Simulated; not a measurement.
# Cd3SeS2: a closer look at a trial structure, part 3 of 3

This session takes a relaxed cell of Cd3SeS2 and sets out to see whether it has a gap, which orbitals make up the states near it and how charge is shared, tighten the relaxation and compute its phonons.

DFT PBE, scalar-relativistic, plane waves, PAW. The steps go on from the part before.

### 4 Force constants and dispersion

The input, input.yaml:

```yaml
crystal:
  lattice:
    - [4.25703996, 0.0, 0.0]
    - [-2.12851998, 3.6867047503, 0.0]
    - [0.0, 0.0, 20.8235064202]
  atoms:
    - { symbol: Cd, position: [0.6666666667, 0.3333333333, 0.9997816874] }
    - { symbol: Cd, position: [0.6666666667, 0.3333333333, 0.3379893439] }
    - { symbol: Cd, position: [0.6666666667, 0.3333333333, 0.6617750364] }
    - { symbol: Cd, position: [0.3333333333, 0.6666666667, 0.1617750364] }
    - { symbol: Cd, position: [0.3333333333, 0.6666666667, 0.4997816874] }
    - { symbol: Cd, position: [0.3333333333, 0.6666666667, 0.8379893439] }
    - { symbol: Se, position: [0.6666666667, 0.3333333333, 0.7907684531] }
    - { symbol: Se, position: [0.3333333333, 0.6666666667, 0.2907684531] }
    - { symbol: S, position: [0.6666666667, 0.3333333333, 0.1233771732] }
    - { symbol: S, position: [0.6666666667, 0.3333333333, 0.4613083058] }
    - { symbol: S, position: [0.3333333333, 0.6666666667, 0.6233771732] }
    - { symbol: S, position: [0.3333333333, 0.6666666667, 0.9613083058] }
basis:
  ecutwfc: 420
kpoints:
  mp_grid: { grid: [6, 6, 2] }
hamiltonian:
  xc: pbe
scf:
  occupations: { method: fixed }
output:
  eigenvalues: true
phonons:
  method: dfpt
  dielectric: true
  rigid_motions: translations
  qmesh: [2, 2, 1]
  temperatures: { t_max: 1000, t_step: 100 }
  qpath:
    path:
      - [[0.0, 0.0, 0.0], [0.5, 0.0, 0.0], [0.33333333, 0.33333333, 0.0], [0.0, 0.0, 0.0], [0.0, 0.0, 0.5], [0.5, 0.0, 0.5], [0.33333333, 0.33333333, 0.5], [0.0, 0.0, 0.5]]
      - [[0.5, 0.0, 0.5], [0.5, 0.0, 0.0]]
      - [[0.33333333, 0.33333333, 0.5], [0.33333333, 0.33333333, 0.0]]
    npoints: 8
```

Launch:

```
$ dft run input.yaml --threads 1 --pin off --max-ram 2560MiB --backend cpu --events-out ev --progress --plain --runs-dir out
```

Log:

```text
Warning: phonons: the dynamical matrix that this run interpolates holds no multipole term above the dipole-dipole one, and a site of this crystal is no centre of inversion, so its interpolated transverse optical and acoustic branches and sound speeds can stay off near Gamma, and the density of states and the thermodynamics with them. What a run solves at a wave vector of phonons.qpoints, Gamma apart, where the deck admits one, is free of this, and under fd what a larger phonons.supercell samples
Warning: RAYON_NUM_THREADS=1 ignored (pool sized by the plan → 1); use --threads N
Engine: dft, x86_64-unknown-linux-gnu
Pseudopotentials: kind: paw
Pseudopotential: Cd, paw, valence charge 20, recommended cutoff 420 eV (normal), Cd.paw
Pseudopotential: Se, paw, valence charge 16, recommended cutoff 420 eV (normal), Se.paw
Pseudopotential: S, paw, valence charge 6, recommended cutoff 420 eV (normal), S.paw
Functional definition: PBE
  parameter kappa = 0.804
  parameter beta = 0.06672455060314922
  exchange = pbe_x(kappa = kappa, mu = beta*pi^2/3)
  correlation = pbe_c(beta = beta)
Crystal: 12 atoms, lattice volume = 326.813 Å³
Basis set: ecut = 420 eV, 6351 PW (Γ), exchange–correlation on 60×60×288 points (8 copies of the dense FFT grid, shifted against one another)
Bands: 106, of which v1, the nominal top of the filled ones, is band 88 counted from 1 (87 counted from 0)
Symmetry: 12 space group operations
k-points: 26 of 72 (irreducible under 2 space group operations, time reversal used)
Non-local potential: Cd, projectors of the file, l = 0: 3, l = 1: 2, l = 2: 2, l = 3: 1
Non-local potential: Se, projectors of the file, l = 0: 2, l = 1: 2, l = 2: 3, l = 3: 1
Non-local potential: S, projectors of the file, l = 0: 2, l = 1: 2, l = 2: 2
PAW form: soft (Blöchl's): semilocal exchange-correlation on the pseudo side does not see the compensation charge
PAW one-centre angular grid: Cd, 590 points (default); XC on 64 Gauss nodes
PAW one-centre angular grid: Se, 590 points (default); XC on 64 Gauss nodes
PAW one-centre angular grid: S, 110 points (default); XC on 64 Gauss nodes
Initial density: superposition of atomic densities (neutral atoms: chi_scale 0, normalization atom), corrected by the library's trained network
Initial wavefunctions: pseudopotential atomic-orbital guess
Functional: x = pbe(κ = 0.804, μ = 0.2195149727645171), c = pbe(β = 0.06672455060314922)
SCF iter   1: F=—  HF=-64080.821103 eV  |F-HF|=—  |Δ(HF+E_count)|=         —  Δρ=7.76e-4  dr2=4.83e-3  ethr=1.77e-3  ⟨swp⟩=5.0  Hψ=8148  notcnv=0  defer=397
preconditioner: auto → Resta (q_TF=auto, 2.461 Å⁻¹)  ε∞=4.5  [insulator: Δε(μ)=0.702 eV  Ē_g=11.394 eV  n_scr=82 (ndim 8)  ℏωp=21.3 eV  f_vac=0.170  ε∞_Penn≈4.5]
SCF iter   2: F=—  HF=-64080.824798 eV  |F-HF|=—  |Δ(HF+E_count)|=   3.70e-3  Δρ=3.89e-4  dr2=1.00e-3  ethr=2.75e-6  ⟨swp⟩=2.0  Hψ=4628  notcnv=0  defer=416
SCF iter   3: F=—  HF=-64080.824869 eV  |F-HF|=—  |Δ(HF+E_count)|=   7.11e-5  Δρ=1.42e-4  dr2=1.05e-4  ethr=5.71e-7  ⟨swp⟩=2.0  Hψ=4163  notcnv=0  defer=416
SCF iter   4: F=—  HF=-64080.824904 eV  |F-HF|=—  |Δ(HF+E_count)|=   3.45e-5  Δρ=6.74e-5  dr2=2.33e-5  ethr=5.98e-8  ⟨swp⟩=2.2  Hψ=3923  notcnv=0  defer=312
SCF iter   5: F=—  HF=-64080.824933 eV  |F-HF|=—  |Δ(HF+E_count)|=   2.97e-5  Δρ=1.99e-5  dr2=2.04e-6  ethr=1.33e-8  ⟨swp⟩=2.0  Hψ=3845  notcnv=0  defer=307
SCF iter   6: F=—  HF=-64080.824639 eV  |F-HF|=—  |Δ(HF+E_count)|=   2.95e-4  Δρ=8.77e-6  dr2=2.79e-7  ethr=1.16e-9  ⟨swp⟩=2.0  Hψ=4113  notcnv=0  defer=307
SCF iter   7: F=—  HF=-64080.824639 eV  |F-HF|=—  |Δ(HF+E_count)|=   3.34e-7  Δρ=3.72e-6  dr2=6.03e-8  ethr=1.58e-10  ⟨swp⟩=2.0  Hψ=4529  notcnv=0  defer=307
SCF iter   8: F=—  HF=-64080.824639 eV  |F-HF|=—  |Δ(HF+E_count)|=   7.30e-8  Δρ=1.11e-6  dr2=6.34e-9  ethr=3.43e-11  ⟨swp⟩=2.0  Hψ=4113  notcnv=0  defer=307
SCF iter   9: F=—  HF=-64080.824639 eV  |F-HF|=—  |Δ(HF+E_count)|=   9.15e-9  Δρ=3.96e-7  dr2=6.87e-10  ethr=3.60e-12  ⟨swp⟩=2.0  Hψ=3853  notcnv=0  defer=307
SCF iter  10: F=-64080.824639 eV  HF=-64080.824639 eV  |F-HF|=8.00e-11  |Δ(HF+E_count)|=   1.67e-9  Δρ=1.17e-7  dr2=5.36e-11  ethr=1.00e-12  ⟨swp⟩=12.9  Hψ=16354  notcnv=0
SCF 1 converged in 10 iterations: F = -64080.824639 eV  dr2 = 5.36e-11
NSCF: frozen V_eff on 14 k-points
NSCF: frozen V_eff on 14 k-points
DFPT response loops at Γ: preconditioner auto → none (the input reference at scf.mixing.eps_inf says where Resta's filter doesn't serve); β = 0.50; Broyden in place of MSR1
the run's response loops start from zero, take more passes and end by a threshold: the memory limit or budget leaves too little room for the subspace of the ground state's own states beside the solves, or none could be made (phonons.method)
── the response to a field on a shifted mesh, of 6×6×2 k-points 0 0.25 0 of a step off Γ: an SCF that follows is theirs, and a resumed run solves both again ──
Symmetry: 4 space group operations
k-points: 72 (irreducible under 1 space group operation)
Initial density: handed on by an earlier stage of this run
Initial wavefunctions: pseudopotential atomic-orbital guess (no wavefunctions were taken with the density)
iter 1 solved again at ethr=5.73e-8 eV; its pass at ethr=3.10e-3 eV (dr2=1.01e-4 eV) is discarded
SCF iter   1: F=—  HF=-64080.830919 eV  |F-HF|=—  |Δ(HF+E_count)|=         —  Δρ=6.63e-5  dr2=2.00e-5  ethr=5.73e-8  ⟨swp⟩=3.0  Hψ=41488  notcnv=0  defer=1152
preconditioner: auto → Resta (q_TF=auto, 2.461 Å⁻¹)  ε∞=4.5  [insulator: Δε(μ)=0.907 eV  Ē_g=11.389 eV  n_scr=82 (ndim 8)  ℏωp=21.3 eV  f_vac=0.168  ε∞_Penn≈4.5]
SCF iter   2: F=—  HF=-64080.830613 eV  |F-HF|=—  |Δ(HF+E_count)|=   3.07e-4  Δρ=3.36e-5  dr2=4.56e-6  ethr=1.14e-8  ⟨swp⟩=2.0  Hψ=7959  notcnv=0  defer=923
SCF iter   3: F=—  HF=-64080.830612 eV  |F-HF|=—  |Δ(HF+E_count)|=   8.22e-7  Δρ=6.95e-6  dr2=2.28e-7  ethr=2.59e-9  ⟨swp⟩=2.0  Hψ=11382  notcnv=0  defer=922
SCF iter   4: F=-64080.830612 eV  HF=-64080.830612 eV  |F-HF|=5.03e-8  |Δ(HF+E_count)|=   4.65e-8  Δρ=3.29e-6  dr2=4.45e-8  ethr=5.68e-11  ⟨swp⟩=9.8  Hψ=32737  notcnv=0
SCF 1 converged in 4 iterations: F = -64080.830612 eV  dr2 = 4.45e-8
WARN: field response: the 6×6×2 k-mesh looks too coarse for the field response at k = (0.0000, 0.0000, 0.0000), direct gap 0.730 eV: take ε∞, Z* and everything formed from them as unconverged in the mesh. The response there varies over an interband length of 2.72 Å as this mesh's differences read it, which a coarse mesh reads short; the mesh's real-space period, 25.5 Å, is under 14 times that, 38.1 Å: for a basis or its points there was no room (the run's memory limit does not hold the making of the basis), and two shifted k-meshes were not solved: memory limit exceeded: the `dfpt response` phase needs 4.75 GiB against the run's memory maximum of 2.50 GiB; else type a denser kpoints.mp_grid, and compare
DFPT response loops at Γ: mixed as the last ones told, above
NSCF: frozen V_eff on 14 k-points
NSCF: frozen V_eff on 52 k-points
DFPT response loops at q = (0, -0.5, 0) (fractional): mixed as the last ones told, above
```

Run time: 44 min. Hardware: 1 thread of AMD EPYC 9R45 (Zen 5), shared host.

It was stopped at the time limit.

### 5 Phonons at the zone centre

input.yaml, as its differences from that of step 4:

```diff
@@ -32,9 +32 @@
   rigid_motions: translations
-  qmesh: [2, 2, 1]
-  temperatures: { t_max: 1000, t_step: 100 }
-  qpath:
-    path:
-      - [[0.0, 0.0, 0.0], [0.5, 0.0, 0.0], [0.33333333, 0.33333333, 0.0], [0.0, 0.0, 0.0], [0.0, 0.0, 0.5], [0.5, 0.0, 0.5], [0.33333333, 0.33333333, 0.5], [0.0, 0.0, 0.5]]
-      - [[0.5, 0.0, 0.5], [0.5, 0.0, 0.0]]
-      - [[0.33333333, 0.33333333, 0.5], [0.33333333, 0.33333333, 0.0]]
-    npoints: 8
```

Launch:

```
$ dft run input.yaml --threads 1 --pin off --max-ram 2560MiB --backend cpu --events-out ev --progress --plain --runs-dir out
```

Log:

```text
Warning: RAYON_NUM_THREADS=1 ignored (pool sized by the plan → 1); use --threads N
[... 10 set-up lines as earlier in the session ...]
Crystal: 12 atoms, lattice volume = 326.813 Å³
Basis set: ecut = 420 eV, 6351 PW (Γ), exchange–correlation on 60×60×288 points (8 copies of the dense FFT grid, shifted against one another)
Bands: 106, of which v1, the nominal top of the filled ones, is band 88 counted from 1 (87 counted from 0)
[... 1 set-up line as earlier in the session ...]
k-points: 26 of 72 (irreducible under 2 space group operations, time reversal used)
[... 10 set-up lines as earlier in the session ...]
SCF iter   1: F=—  HF=-64080.821103 eV  |F-HF|=—  |Δ(HF+E_count)|=         —  Δρ=7.76e-4  dr2=4.83e-3  ethr=1.77e-3  ⟨swp⟩=5.0  Hψ=8148  notcnv=0  defer=397
preconditioner: auto → Resta (q_TF=auto, 2.461 Å⁻¹)  ε∞=4.5  [insulator: Δε(μ)=0.702 eV  Ē_g=11.394 eV  n_scr=82 (ndim 8)  ℏωp=21.3 eV  f_vac=0.170  ε∞_Penn≈4.5]
SCF iter   2: F=—  HF=-64080.824798 eV  |F-HF|=—  |Δ(HF+E_count)|=   3.70e-3  Δρ=3.89e-4  dr2=1.00e-3  ethr=2.75e-6  ⟨swp⟩=2.0  Hψ=4628  notcnv=0  defer=416
SCF iter   3: F=—  HF=-64080.824869 eV  |F-HF|=—  |Δ(HF+E_count)|=   7.11e-5  Δρ=1.42e-4  dr2=1.05e-4  ethr=5.71e-7  ⟨swp⟩=2.0  Hψ=4163  notcnv=0  defer=416
SCF iter   4: F=—  HF=-64080.824904 eV  |F-HF|=—  |Δ(HF+E_count)|=   3.45e-5  Δρ=6.74e-5  dr2=2.33e-5  ethr=5.98e-8  ⟨swp⟩=2.2  Hψ=3923  notcnv=0  defer=312
SCF iter   5: F=—  HF=-64080.824933 eV  |F-HF|=—  |Δ(HF+E_count)|=   2.97e-5  Δρ=1.99e-5  dr2=2.04e-6  ethr=1.33e-8  ⟨swp⟩=2.0  Hψ=3845  notcnv=0  defer=307
SCF iter   6: F=—  HF=-64080.824639 eV  |F-HF|=—  |Δ(HF+E_count)|=   2.95e-4  Δρ=8.77e-6  dr2=2.79e-7  ethr=1.16e-9  ⟨swp⟩=2.0  Hψ=4113  notcnv=0  defer=307
SCF iter   7: F=—  HF=-64080.824639 eV  |F-HF|=—  |Δ(HF+E_count)|=   3.34e-7  Δρ=3.72e-6  dr2=6.03e-8  ethr=1.58e-10  ⟨swp⟩=2.0  Hψ=4529  notcnv=0  defer=307
SCF iter   8: F=—  HF=-64080.824639 eV  |F-HF|=—  |Δ(HF+E_count)|=   7.30e-8  Δρ=1.11e-6  dr2=6.34e-9  ethr=3.43e-11  ⟨swp⟩=2.0  Hψ=4113  notcnv=0  defer=307
SCF iter   9: F=—  HF=-64080.824639 eV  |F-HF|=—  |Δ(HF+E_count)|=   9.15e-9  Δρ=3.96e-7  dr2=6.87e-10  ethr=3.60e-12  ⟨swp⟩=2.0  Hψ=3853  notcnv=0  defer=307
SCF iter  10: F=-64080.824639 eV  HF=-64080.824639 eV  |F-HF|=8.00e-11  |Δ(HF+E_count)|=   1.67e-9  Δρ=1.17e-7  dr2=5.36e-11  ethr=1.00e-12  ⟨swp⟩=12.9  Hψ=16354  notcnv=0
SCF 1 converged in 10 iterations: F = -64080.824639 eV  dr2 = 5.36e-11
DFPT response loops at Γ: preconditioner auto → none (the input reference at scf.mixing.eps_inf says where Resta's filter doesn't serve); β = 0.50; Broyden in place of MSR1
the run's response loops start from zero, take more passes and end by a threshold: the memory limit or budget leaves too little room for the subspace of the ground state's own states beside the solves, or none could be made (phonons.method)
```

Wall time 15 min (1 thread of AMD EPYC 9R45 (Zen 5), shared host).

Time ran out before the run ended; nothing from it is used below.

### 6 What came out

The summary covers parts 1 to 3.

| quantity | value |
| --- | --- |
| gap | 0.73 eV, direct on the path |

What this shows: The gap is 0.73 eV, with the valence top at Γ and the conduction bottom at Γ on the path. Of the projected weight, the top eV of the valence band is Se 4p (51 %) and S 3p (42 %), and the lowest eV of the conduction band Cd 5s (59 %) and S 3p (15 %).
